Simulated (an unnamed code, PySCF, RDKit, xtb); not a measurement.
# Solving CHBClF, step by step, part 2 of 2

Only the formula CHBClF is given. Aim: find the structure of lowest free energy at 200 K, then its properties.

xtb, the unnamed code and PySCF; isolated molecules.

## (13) Frequencies after a tight-binding relaxation (GFN2-xTB)

Input file start.xyz:

```xyz
5
c260a
C      0.316903     1.938432    -0.106087
B     -1.045362     2.038815    -0.342055
Cl     1.442310     2.790684    -1.117180
F     -2.301584     2.130935    -0.559064
H      0.751912     1.348787     0.688342
```

Command:

```sh
$ xtb start.xyz --gfn 2 --ohess tight
```

Standard output (excerpt; [...] marks lines left out):

```text
* xtb version 6.7.1
[...]
          :  # basis functions                  23          :
[...]
          :  # electrons                        22          :
[...]
          :  Hamiltonian                  GFN2-xTB          :
[...]
          :  net charge                          0          :
          :  unpaired electrons                  0          :
[...]
   *** convergence criteria satisfied after 14 iterations ***
[...]
   *** GEOMETRY OPTIMIZATION CONVERGED AFTER 9 ITERATIONS ***
[...]
   *** convergence criteria satisfied after 3 iterations ***
[...]
         ::                     SUMMARY                     ::
         :::::::::::::::::::::::::::::::::::::::::::::::::::::
         :: total energy             -13.136072927284 Eh    ::
         :: gradient norm              0.000290030724 Eh/a0 ::
         :: HOMO-LUMO gap              2.769631895884 eV    ::
         ::.................................................::
         :: SCC energy               -13.224827009358 Eh    ::
         :: -> isotropic ES            0.035108108510 Eh    ::
         :: -> anisotropic ES          0.001015035852 Eh    ::
         :: -> anisotropic XC         -0.002001573262 Eh    ::
         :: -> dispersion             -0.002215660540 Eh    ::
         :: repulsion energy           0.088754082074 Eh    ::
         :: add. restraining           0.000000000000 Eh    ::
         :: total charge              -0.000000000000 e     ::
         :::::::::::::::::::::::::::::::::::::::::::::::::::::
[...]
        11        2.0000           -0.3771078             -10.2616 (HOMO)
        12                         -0.2753262              -7.4920 (LUMO)
[...]
     #   Z          covCN         q      C6AA      α(0)
     1   6 C        2.722    -0.116    30.916     9.102
     2   5 B        1.650     0.375    33.974    12.283
     3  17 Cl       0.909    -0.171   104.511    15.640
     4   9 F        0.722    -0.175    10.991     3.915
     5   1 H        0.926     0.087     1.905     2.158
[...]
          | TOTAL ENERGY              -13.136072927307 Eh   |
          | TOTAL ENTHALPY            -13.109816633551 Eh   |
          | TOTAL FREE ENERGY         -13.143592980805 Eh   |
          | GRADIENT NORM               0.000291037591 Eh/α |
[...]
```

## (14) Electronic excitations (TD-B3LYP/def2-SVPD)

An in-house driver calls PySCF's response routines at TD-B3LYP/def2-SVPD; it has no typed input.

Standard output:

```text
coarse grid: 5504 points
cycle   1  E = -623.2245979510  dE =  4.638e-01  |g| = 4.339e-01  |ddm| = 3.226e+00
cycle   2  E = -623.1794307428  dE =  4.517e-02  |g| = 6.356e-01  |ddm| = 1.009e+00
cycle   3  E = -623.2674609774  dE = -8.803e-02  |g| = 4.711e-02  |ddm| = 6.361e-01
cycle   4  E = -623.2679851090  dE = -5.241e-04  |g| = 1.983e-02  |ddm| = 9.178e-02
cycle   5  E = -623.2680684566  dE = -8.335e-05  |g| = 9.304e-03  |ddm| = 2.803e-02
cycle   6  E = -623.2680866737  dE = -1.822e-05  |g| = 1.505e-03  |ddm| = 9.344e-03
cycle   7  E = -623.2680872471  dE = -5.734e-07  |g| = 5.388e-04  |ddm| = 2.682e-03
final grid: 51144 points
cycle   8  E = -623.3396096584  dE = -2.744e-05  |g| = 2.677e-03  |ddm| = 4.062e-02
cycle   9  E = -623.3396072630  dE =  2.395e-06  |g| = 4.199e-03  |ddm| = 5.983e-03
cycle  10  E = -623.3396110960  dE = -3.833e-06  |g| = 4.475e-04  |ddm| = 4.003e-03
cycle  11  E = -623.3396111422  dE = -4.627e-08  |g| = 1.159e-04  |ddm| = 6.641e-04
cycle  12  E = -623.3396111457  dE = -3.454e-09  |g| = 3.377e-05  |ddm| = 2.049e-04
cycle  13  E = -623.3396111460  dE = -3.289e-10  |g| = 7.266e-06  |ddm| = 5.875e-05
converged SCF energy = -623.3396111460

Static polarisability (au): isotropic 41.750, principal 32.914 36.348 55.988

Singlet excitations
state   eV       nm        f      main configurations
  1   2.8126    440.8   0.00039   H->L 0.99
  2   4.6242    268.1   0.02013   H->L+1 0.99
  3   5.5035    225.3   0.00804   H-1->L 0.99
  4   6.2760    197.6   0.00041   H->L+3 0.94
  5   6.6542    186.3   0.00110   H-2->L 0.69, H->L+4 0.27
  6   6.7168    184.6   0.00047   H->L+4 0.71, H-2->L 0.27
  7   6.8038    182.2   0.19108   H->L+2 0.90
  8   7.0404    176.1   0.00148   H-1->L+1 0.98

Triplet excitations (Tamm-Dancoff, eV): 2.3759 4.2654 4.7058
```

The roots found:

| excited state | energy (eV) | strength |
| --- | --- | --- |
| 1 | 2.813 | 0.0004 |
| 2 | 4.624 | 0.0201 |
| 3 | 5.503 | 0.0080 |
| 4 | 6.276 | 0.0004 |
| 5 | 6.654 | 0.0011 |
| 6 | 6.717 | 0.0005 |
| 7 | 6.804 | 0.1911 |
| 8 | 7.040 | 0.0015 |

## (15) NMR shieldings (GIAO PBE0/pcSseg-1)

An in-house driver calls PySCF's response routines at GIAO PBE0/pcSseg-1; it has no typed input.

Standard output:

```text
coarse grid: 5504 points
cycle   1  E = -623.1458717149  dE =  4.926e-01  |g| = 4.161e-01  |ddm| = 2.140e+00
cycle   2  E = -623.1242155344  dE =  2.166e-02  |g| = 5.504e-01  |ddm| = 6.249e-01
cycle   3  E = -623.1828961587  dE = -5.868e-02  |g| = 4.123e-02  |ddm| = 3.398e-01
cycle   4  E = -623.1832547671  dE = -3.586e-04  |g| = 1.506e-02  |ddm| = 5.063e-02
cycle   5  E = -623.1833011415  dE = -4.637e-05  |g| = 6.001e-03  |ddm| = 1.772e-02
cycle   6  E = -623.1833084231  dE = -7.282e-06  |g| = 2.016e-03  |ddm| = 4.842e-03
final grid: 51144 points
cycle   7  E = -623.2116345961  dE = -3.831e-05  |g| = 3.450e-03  |ddm| = 1.388e-02
cycle   8  E = -623.2116345686  dE =  2.757e-08  |g| = 3.226e-03  |ddm| = 4.605e-03
cycle   9  E = -623.2116362868  dE = -1.718e-06  |g| = 9.989e-04  |ddm| = 2.512e-03
cycle  10  E = -623.2116364522  dE = -1.654e-07  |g| = 1.720e-04  |ddm| = 5.905e-04
cycle  11  E = -623.2116364591  dE = -6.887e-09  |g| = 5.633e-05  |ddm| = 1.813e-04
cycle  12  E = -623.2116364598  dE = -7.157e-10  |g| = 1.488e-05  |ddm| = 5.611e-05
converged SCF energy = -623.2116364598

GIAO shielding tensors (ppm)
atom      isotropic    diamagn.    paramagn.     s11        s22        s33       span
  0 C      141.090     255.427    -114.337    102.575    157.407    163.287     60.712
  1 B       26.521     201.907    -175.385     17.260     29.678     32.626     15.366
  2 Cl    1018.910    1143.705    -124.795    970.524    973.259   1112.946    142.421
  3 F      227.040     466.930    -239.890    131.559    191.016    358.543    226.984
  4 H       26.714      30.559      -3.845     22.679     22.866     34.598     11.919
```

Isotropic shieldings, averaged over atoms that the bond graph makes equivalent (absolute, not shifts):

| atoms | shielding (ppm) |
| --- | --- |
| C1 | 141.1 |
| B2 | 26.5 |
| Cl3 | 1018.9 |
| F4 | 227.0 |
| H5 | 26.71 |

## (16) The cation at the same geometry (PBE0/def2-TZVPD)

Input file input.yaml:

```yaml
crystal:
  periodic: [false, false, false]
  atoms:
    - {symbol: C, position_ang: [0.316903, 1.938432, -0.106087]}
    - {symbol: B, position_ang: [-1.045362, 2.038815, -0.342055]}
    - {symbol: Cl, position_ang: [1.442310, 2.790684, -1.117180]}
    - {symbol: F, position_ang: [-2.301584, 2.130935, -0.559064]}
    - {symbol: H, position_ang: [0.751912, 1.348787, 0.688342]}
basis:
  gaussian:
    orbitals: def2-TZVPD
total_charge: 1
magnetization:
  spin_polarized: true
  initial_magnetization: 1
hamiltonian:
  xc: pbe0
```

Command:

```sh
$ dft run input.yaml --threads 2 --pin off --max-ram 4350MiB --events-out events.jsonl --progress --plain --runs-dir runs
```

Standard output:

```text
Warning: RAYON_NUM_THREADS=2 ignored (pool sized by the plan → 2); use --threads N
[... 2 set-up lines as earlier in the session ...]
  parameter a = 0.25
  parameter kappa = 0.804
  parameter beta = 0.06672455060314922
  exchange = (1 - a)*pbe_x(kappa = kappa, mu = beta*pi^2/3) + a*exact_x
  correlation = pbe_c(beta = beta)
895 factors; their error is unknown
mean field evaluation 1: about -16943.0218 eV, gradient 5.3e1 eV
mean field evaluation 2: about -16930.6515 eV, gradient 7.7e1 eV
mean field evaluation 4: about -16952.7137 eV, gradient 6.1e0 eV
mean field evaluation 8: about -16952.8799 eV, gradient 7.6e-2 eV
mean field evaluation 16: about -16952.9161 eV, gradient 9.0e-5 eV
mean field -16952.91612807 eV, -623.0081766073 hartree, gradient 9.0e-5 eV, S^2 0.753646; 0 other end points of the search recorded, 0 dependent functions left out
reference -16952.91616470 eV, -623.0081779535 hartree; 19, 18 occupied and 150, 151 virtual orbitals, 895 factors
Total energy: -16952.91616470 eV, -623.0081779535 hartree
```

Run time: 13 s. Hardware: 2 threads of AMD EPYC (Zen 3), shared host; peak memory 0.4 GiB.

Difference from the parent: 8.74 eV.

## (17) The anion at the same geometry (PBE0/def2-TZVPD)

Edit input.yaml of step 16 so:

```diff
@@ -11,3 +11,7 @@
     orbitals: def2-TZVPD
-total_charge: 1
+total_charge: -1
+hamiltonian:
+  xc: pbe0
+scf:
+  lower_state_search: "off"
 magnetization:
@@ -15,3 +19 @@
   initial_magnetization: 1
-hamiltonian:
-  xc: pbe0
```

Command:

```sh
$ dft run input.yaml --threads 2 --pin off --max-ram 4350MiB --events-out events.jsonl --progress --plain --runs-dir runs
```

Standard output (excerpt; [...] marks lines left out):

```text
Warning: RAYON_NUM_THREADS=2 ignored (pool sized by the plan → 2); use --threads N
[... 2 set-up lines as earlier in the session ...]
[...]
895 factors; their error is unknown
[...]
a density is far from that of the atoms, so the factors are made again for it
1112 factors; integrals over basis functions are off by at most 1.2e-3 eV
mean field -16961.42365786 eV, -623.3208225604 hartree, gradient 5.3e-6 eV, S^2 0.753896; 0 other end points of the search recorded, 0 dependent functions left out
reference -16961.42369384 eV, -623.3208238829 hartree; 20, 19 occupied and 149, 150 virtual orbitals, 1112 factors
Total energy: -16961.42369384 eV, -623.3208238829 hartree
Checks for a lower state left out: stability, starts, cluster_reference, orbital_swaps, neighbouring_geometries, increment
```

It took 19 s on 2 threads of AMD EPYC (Zen 3), shared host; peak memory 0.4 GiB.

Parent less the species with the added electron: -0.23 eV. The extra electron isn't bound at this geometry, so the number measures the basis, not the molecule.

## (18) The triplet at the same geometry (PBE0/def2-TZVPD)

Input file input.yaml:

```yaml
crystal:
  periodic: [false, false, false]
  atoms:
    - symbol: C
      position_ang: [0.316903, 1.938432, -0.106087]
    - symbol: B
      position_ang: [-1.045362, 2.038815, -0.342055]
    - symbol: Cl
      position_ang: [1.442310, 2.790684, -1.117180]
    - symbol: F
      position_ang: [-2.301584, 2.130935, -0.559064]
    - symbol: H
      position_ang: [0.751912, 1.348787, 0.688342]
basis:
  gaussian:
    orbitals: def2-TZVPD
hamiltonian:
  xc: pbe0
magnetization:
  spin_polarized: true
  initial_magnetization: 2
```

Command:

```sh
$ dft run input.yaml --threads 2 --pin off --max-ram 4350MiB --events-out events.jsonl --progress --plain --runs-dir runs
```

Standard output (excerpt; [...] marks lines left out):

```text
Warning: RAYON_NUM_THREADS=2 ignored (pool sized by the plan → 2); use --threads N
[... 7 set-up lines as earlier in the session ...]
895 factors; their error is unknown
mean field evaluation 1: about -16953.6103 eV, gradient 3.5e1 eV
mean field evaluation 2: about -16947.7506 eV, gradient 4.7e1 eV
mean field evaluation 4: about -16959.2510 eV, gradient 3.2e0 eV
mean field evaluation 8: about -16959.3084 eV, gradient 4.8e-2 eV
mean field evaluation 16: about -16959.3458 eV, gradient 1.6e-4 eV
mean field -16959.34577425 eV, -623.2444617461 hartree, gradient 6.6e-5 eV, S^2 2.006217; 0 other end points of the search recorded, 0 dependent functions left out
reference -16959.34582087 eV, -623.2444634596 hartree; 20, 18 occupied and 149, 151 virtual orbitals, 895 factors
Total energy: -16959.34582087 eV, -623.2444634596 hartree
```

Run time: 12 s. Hardware: 2 threads of AMD EPYC (Zen 3), shared host; peak memory 0.4 GiB.

It lies 2.31 eV above the singlet.

## (19) Stability of the closed-shell solution (PBE0/def2-SVP)

Edit start.xyz of step 13 so:

```diff
@@ -1,3 +1,3 @@
 5
-c260a
+CHBClF
 C      0.316903     1.938432    -0.106087
```

Input file input.py:

```python
from pyscf import gto, dft

system = gto.Mole()
system.atom = 'start.xyz'
system.max_memory = 3100
system.basis = 'def2-svp'
system.verbose = 3
system.build()

ks = dft.RKS(system, xc='pbe0')
ks = ks.density_fit(auxbasis='def2-universal-jkfit')
ks.max_cycle = 100
ks.grids.level = 3
ks.kernel()
if not ks.converged:
    ks = ks.newton().run(ks.mo_coeff, ks.mo_occ)

energy = ks.e_tot
print(f'total energy: {energy:.8f} hartree')
mo_i, mo_e, stable_i, stable_e = ks.stability(internal=True, external=True, return_status=True)
print('stable: internal', stable_i, 'external', stable_e)
```

Command:

```sh
$ OMP_NUM_THREADS=2 python input.py
```

Standard output:

```text
converged SCF energy = -622.974378000149
total energy: -622.97437800 hartree
<class 'pyscf.df.df_jk.DFRKS'> wavefunction is stable in the internal stability analysis
<class 'pyscf.df.df_jk.DFRKS'> wavefunction is stable in the real -> complex stability analysis
<class 'pyscf.df.df_jk.DFRKS'> wavefunction is stable in the RHF/RKS -> UHF/UKS stability analysis
stable: internal True external True
```

## (20) Summary of results

What follows sums up all 2 parts.

| quantity | value |
| --- | --- |
| lowest structure found | F/B=C\Cl, singlet, Cs |
| next finalist | F/C=B\Cl, singlet, 19.5 kcal/mol higher in G |
| share at equilibrium, among the finalists | 100.0 % |
| funnel | 28 starts, 14 minima at GFN2-xTB, 8 screening runs, 3 relaxed, 2 ranked |
| harmonic wavenumbers, lowest and highest (PBE0-D4/def2-TZVP) | 114 and 3231 cm⁻¹ |
| rotational constants, same geometry | 1.126, 0.08474, 0.07881 cm⁻¹ |
| dipole moment (PBE0/def2-TZVPD) | 1.88 D |
| HOMO energy (PBE0/def2-TZVPD) | -6.42 eV |
| LUMO energy (PBE0/def2-TZVPD) | -1.62 eV |
| HOMO–LUMO gap (PBE0/def2-TZVPD) | 4.80 eV |
| lowest excitation (TD-B3LYP/def2-SVPD) | 2.81 eV (f = 0.000) |
| strongest of the states computed, same level | 6.80 eV (f = 0.191) |
| lowest triplet excitation, same level, Tamm-Dancoff | 2.38 eV |
| vertical ionisation energy | 8.74 eV |
| vertical electron affinity | -0.23 eV (unbound: the value depends on the basis) |
| vertical triplet less singlet | +2.31 eV |

**Reading.** The search ends on `F/B=C\Cl`. The margin of 19.5 kcal/mol over the next finalist is beyond the usual error of the last level; it says nothing of structures that weren't ranked. GFN2-xTB, HF/STO-3G, r2SCAN-D4/def2-SVP, PBE0-D4/def2-TZVP, HF/def2-TZVPP and MP2/def2-TZVPP already put its bonding pattern lowest among the structures in one piece. Lowest found is not proven lowest: the search is finite, and each finalist counts with one conformer.
